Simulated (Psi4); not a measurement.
# wB97X-D/def2-TZVPPD (core potential, sweep point 5) run of SnO (SMILES [O]=[Sn]), part 2 of 2

Psi4 1.11.

## (3) The distorted shape, same level

Contents of run.py:

```python
import psi4

psi4.set_memory('1600 MB')
psi4.set_num_threads(1)
psi4.core.set_output_file('run.log', False)

mol = psi4.geometry("""
O      0.000000     0.000000    -1.461240
Sn     0.000000     0.000000     1.810660
symmetry c1
""")

psi4.set_options({
    'puream': True,
    'scf_type': 'pk',
    'dft_radial_points': 99,
    'dft_spherical_points': 590,
})

energy_value = psi4.energy("wb97x-d/def2-TZVPPD")
print(f'total energy {energy_value:.8f} hartree = {energy_value * 27.211386:.5f} eV')
```

Launch:

```console
python run.py
```

run.log:

```text
=> Loading Basis Set <=

    Name: DEF2-TZVPPD
    Role: ORBITAL
    Keyword: BASIS

    !!!  WARNING: ECP capability is in beta. Please check occupations closely.  !!!

   => WB97X-D: Empirical Dispersion <=

    Chai and Head-Gordon Dispersion Correction

        s6 =       1.000000

         ---------------------------------------------------------
                                   SCF
                              RKS Reference
                        1 Threads,   1525 MiB Core
         ---------------------------------------------------------

  ==> Geometry <==

    Molecular point group: c1
    Full point group: C_inf_v

    Geometry (in Angstrom), charge = 0, multiplicity = 1:

       Center              X                  Y                   Z               Mass
    ------------   -----------------  -----------------  -----------------  -----------------
         O            0.000000000000     0.000000000000    -2.886801606538    15.994914619570
         SN           0.000000000000     0.000000000000     0.385098393462   119.902201630000

  Running in c1 symmetry.

  Rotational constants: A = ************  B =      0.11158  C =      0.11158 [cm^-1]
  Rotational constants: A = ************  B =   3345.17092  C =   3345.17092 [MHz]
  Nuclear repulsion =   28.465169802842382

  Charge       = 0
  Multiplicity = 1
  Electrons    = 30
  Nalpha       = 15
  Nbeta        = 15

  ==> Algorithm <==

  SCF Algorithm Type is PK.
  DIIS enabled.
  MOM disabled.
  Fractional occupation disabled.
  Guess Type is SAD.
  Energy threshold   = 1.00e-06
  Density threshold  = 1.00e-06
  Integral threshold = 1.00e-12

  ==> Primary Basis <==

  Basis Set: DEF2-TZVPPD
    Blend: DEF2-TZVPPD
    Number of shells: 32
    Number of basis functions: 96
    Number of Cartesian functions: 112
    Spherical Harmonics?: true
    Max angular momentum: 3

  Core potential: DEF2-TZVPPD
    Number of shells: 4
    Number of ECP primitives: 18
    Number of ECP core electrons: 28
    Max angular momentum: 3

  ==> DFT Potential <==

   => LibXC <=

    Version 7.1.2

   => Composite Functional: WB97X-D <=

    wB97X-D Hyb-GGA Exchange-Correlation Functional

    Deriv               =              1
    GGA                 =           TRUE
    Meta                =          FALSE

    Exchange Hybrid     =           TRUE
    MP2 Hybrid          =          FALSE

   => Exchange-Correlation Functionals <=

    1.0000   wB97X-D range-separated functional

   => Exact (HF) Exchange <=

    0.7780            HF,LR [omega = 0.2000]
    0.2220               HF

   => LibXC Density Thresholds  <==

    XC_HYB_GGA_XC_WB97X_D:  1.00E-14

   => Molecular Quadrature <=

    Radial Scheme          =       TREUTLER
    Pruning Scheme         =           NONE
    Nuclear Scheme         =       TREUTLER

    Blocking Scheme        =         OCTREE
    BS radius alpha        =              1
    Pruning alpha          =              1
    Radial Points          =             99
    Spherical Points       =            590
    Total Points           =         112821
    Total Blocks           =            947
    Max Points             =            256
    Max Functions          =             94
    Weights Tolerance      =       1.00E-15

  ==> Integral Setup <==

  Using in-core PK algorithm.
   Calculation information:
      Number of atoms:                   2
      Number of AO shells:              32
      Number of primitives:             54
      Number of atomic orbitals:       112
      Number of basis functions:        96

      Integral cutoff                 1.00e-12
      Number of threads:                 1

  Performing in-core PK
  Using 32524488 doubles for integral storage.
  We computed 122841 shell quartets total.
  Whereas there are 139656 unique shell quartets.

  Computing range-separated integrals for PK
  We computed 122841 wK shell quartets total.
  Whereas there are 139656 wK unique shell quartets.

  ==> DiskJK: Disk-Based J/K Matrices <==

    J tasked:                  Yes
    K tasked:                  Yes
    wK tasked:                 Yes
    Omega:               2.000E-01
    Memory [MiB]:              899
    Schwarz Cutoff:          1E-12

  Cached 100.0% of DFT collocation blocks in 0.239 [GiB].

  Minimum eigenvalue in the overlap matrix is 4.2090065121E-03.
  Reciprocal condition number of the overlap matrix is 1.0176863402E-03.
    Using symmetric orthogonalization.

  ==> Pre-Iterations <==

  SCF Guess: Superposition of Atomic Densities via on-the-fly atomic UHF (no occupation information).

   -------------------------
    Irrep   Nso     Nmo
   -------------------------
     A         96      96
   -------------------------
    Total      96      96
   -------------------------

  ==> Iterations <==

                        Total Energy        Delta E     RMS |[F,P]|

   @RKS iter SAD:  -287.54217206108791   -2.87542e+02   0.00000e+00
   @RKS iter   1:  -288.48001843782998   -9.37846e-01   1.22713e-02 DIIS/ADIIS
   @RKS iter   2:  -279.49711887984222    8.98290e+00   3.06006e-02 DIIS/ADIIS
   @RKS iter   3:  -285.21942078136351   -5.72230e+00   2.27715e-02 DIIS/ADIIS
   @RKS iter   4:  -288.96890251759044   -3.74948e+00   6.78471e-03 DIIS/ADIIS
   @RKS iter   5:  -289.27837241863216   -3.09470e-01   3.56874e-03 DIIS/ADIIS
   @RKS iter   6:  -289.05598240238550    2.22390e-01   8.21377e-03 DIIS/ADIIS
   @RKS iter   7:  -289.19524831300117   -1.39266e-01   5.61228e-03 DIIS/ADIIS
   @RKS iter   8:  -289.31911302083472   -1.23865e-01   9.37510e-04 DIIS/ADIIS
   @RKS iter   9:  -289.32321890700791   -4.10589e-03   1.12918e-04 DIIS/ADIIS
   @RKS iter  10:  -289.32298219343897    2.36714e-04   3.94254e-04 DIIS/ADIIS
   @RKS iter  11:  -289.32294326846011    3.89250e-05   4.30246e-04 DIIS/ADIIS
   @RKS iter  12:  -289.32209263641255    8.50632e-04   4.77590e-04 DIIS/ADIIS
   @RKS iter  13:  -289.32115607878325    9.36558e-04   5.02305e-04 DIIS/ADIIS
   @RKS iter  14:  -289.32183969504950   -6.83616e-04   2.77736e-04 DIIS/ADIIS
   @RKS iter  15:  -289.32205681073242   -2.17116e-04   9.84126e-05 DIIS
   @RKS iter  16:  -289.32312061492956   -1.06380e-03   7.93619e-05 DIIS
   @RKS iter  17:  -289.32024738533948    2.87323e-03   1.17305e-03 DIIS/ADIIS
   @RKS iter  18:  -289.32418830652853   -3.94092e-03   9.56970e-04 DIIS/ADIIS
   @RKS iter  19:  -289.32799761203194   -3.80931e-03   6.21415e-04 DIIS/ADIIS
   @RKS iter  20:  -289.33021035336600   -2.21274e-03   2.69511e-04 DIIS/ADIIS
   @RKS iter  21:  -289.32913488412612    1.07547e-03   4.07344e-04 DIIS/ADIIS
   @RKS iter  22:  -289.33044908645275   -1.31420e-03   1.78762e-04 DIIS/ADIIS
   @RKS iter  23:  -289.33076408454968   -3.14998e-04   2.37833e-05 DIIS
   @RKS iter  24:  -289.33076478988664   -7.05337e-07   3.58507e-05 DIIS
   @RKS iter  25:  -289.33077097739772   -6.18751e-06   2.34681e-05 DIIS
   @RKS iter  26:  -289.33077511869863   -4.14130e-06   1.10155e-05 DIIS
   @RKS iter  27:  -289.33077628102035   -1.16232e-06   7.10462e-07 DIIS
   @RKS iter  28:  -289.33077628454595   -3.52560e-09   1.51390e-07 DIIS
  Energy and wave function converged.

  ==> Post-Iterations <==

   Electrons on quadrature grid:
      Ntotal   =   29.9999995899 ; deviation = -4.101e-07

    Orbital Energies [Eh]
    ---------------------

    Doubly Occupied:

       1A    -19.205904     2A     -5.299174     3A     -3.639898
       4A     -3.639897     5A     -3.622431     6A     -1.210335
       7A     -1.210335     8A     -1.194744     9A     -1.194744
      10A     -1.189595    11A     -0.879149    12A     -0.566015
      13A     -0.289733    14A     -0.289732    15A     -0.269883

    Virtual:

      16A     -0.100030    17A     -0.100029    18A     -0.060685
      19A      0.041835    20A      0.094554    21A      0.094554
      22A      0.099030    23A      0.099030    24A      0.101267
      25A      0.141243    26A      0.141243    27A      0.144896
      28A      0.216004    29A      0.216004    30A      0.219891
      31A      0.294372    32A      0.294372    33A      0.296031
      34A      0.306651    35A      0.306651    36A      0.320222
      37A      0.393979    38A      0.519055    39A      0.519058
      40A      0.536671    41A      0.536671    42A      0.622201
      43A      0.695841    44A      0.714504    45A      0.714504
      46A      0.732674    47A      0.732674    48A      0.757378
      49A      0.757378    50A      0.759222    51A      0.759223
      52A      0.779272    53A      0.834751    54A      0.834751
      55A      0.957761    56A      1.093618    57A      1.190739
      58A      1.190739    59A      1.228540    60A      1.228540
      61A      1.296730    62A      1.905235    63A      1.905243
      64A      1.912070    65A      1.912071    66A      1.956724
      67A      2.248280    68A      2.248280    69A      2.267374
      70A      2.267374    71A      2.305604    72A      2.305605
      73A      2.356371    74A      2.859446    75A      2.859446
      76A      2.963732    77A      3.044364    78A      3.258871
      79A      5.305349    80A      5.305351    81A      5.310601
      82A      5.319153    83A      5.319157    84A      5.348439
      85A      5.348439    86A      6.532854    87A      6.532855
      88A      6.545296    89A      6.545326    90A      6.561405
      91A     36.133832    92A     37.101831    93A     37.101831
      94A     37.174156    95A     43.416580    96A    114.305319

    Final Occupation by Irrep:
              A
    DOCC [    15 ]
    NA   [    15 ]
    NB   [    15 ]

  @RKS Final Energy:  -289.33077628454595

   => Energetics <=

    Nuclear Repulsion Energy =             28.4651698028423823
    One-Electron Energy =                -535.9469442032396955
    Two-Electron Energy =                 236.4893181541702916
    DFT Exchange-Correlation Energy =     -18.3379693262493682
    Empirical Dispersion Energy =          -0.0003507120695590
    VV10 Nonlocal Energy =                  0.0000000000000000
    Total Energy =                       -289.3307762845459479

Computation Completed

Properties will be evaluated at   0.000000,   0.000000,   0.000000 [a0]

Properties computed using the SCF density matrix

 Multipole Moments:

 ------------------------------------------------------------------------------------
     Multipole            Electronic (a.u.)      Nuclear  (a.u.)        Total (a.u.)
 ------------------------------------------------------------------------------------

 L = 1.  Multiply by 2.5417464519 to convert [e a0] to [Debye]
 Dipole X            :         -0.0000009            0.0000000           -0.0000009
 Dipole Y            :          0.0000003            0.0000000            0.0000003
 Dipole Z            :         30.9450033          -27.6320444            3.3129588
 Magnitude           :                                                    3.3129588

 ------------------------------------------------------------------------------------

	total time  =         15 seconds =       0.25 minutes
```

The script printed:

```text
total energy -289.33077628 hartree = -7873.09144 eV
```

It took 17 s on 1 thread of Intel Xeon at 2.70GHz, shared host; peak memory 0.7 GiB.

## (4) Outcome

The summary covers parts 1 to 2.

Level: wB97X-D/def2-TZVPPD (core potential, sweep point 5).

```
                                                          quantity          value
                                         first shape: total energy  -289.58901 Eh
                                        first shape: dipole moment         4.49 D
                                          first shape: HOMO energy       -9.53 eV
                                          first shape: LUMO energy       -0.75 eV
                                        first shape: HOMO–LUMO gap        8.78 eV
                                    first shape: dispersion energy   -0.05 kJ/mol
                                     distorted shape: total energy  -289.33078 Eh
                                    distorted shape: dipole moment         8.42 D
                                      distorted shape: HOMO energy       -7.34 eV
                                      distorted shape: LUMO energy       -2.72 eV
                                    distorted shape: HOMO–LUMO gap        4.62 eV
                                distorted shape: dispersion energy   -0.92 kJ/mol
energy change with the O1–Sn2 bond stretched from 1.818 to 3.272 Å       7.027 eV
```

What this shows: With the O1–Sn2 bond stretched from 1.818 to 3.272 Å the energy rises by 7.03 eV (162 kcal/mol). The first shape isn't relaxed at this level, so the change isn't measured from a minimum. A restricted reference can't describe the breaking bond well at this length.
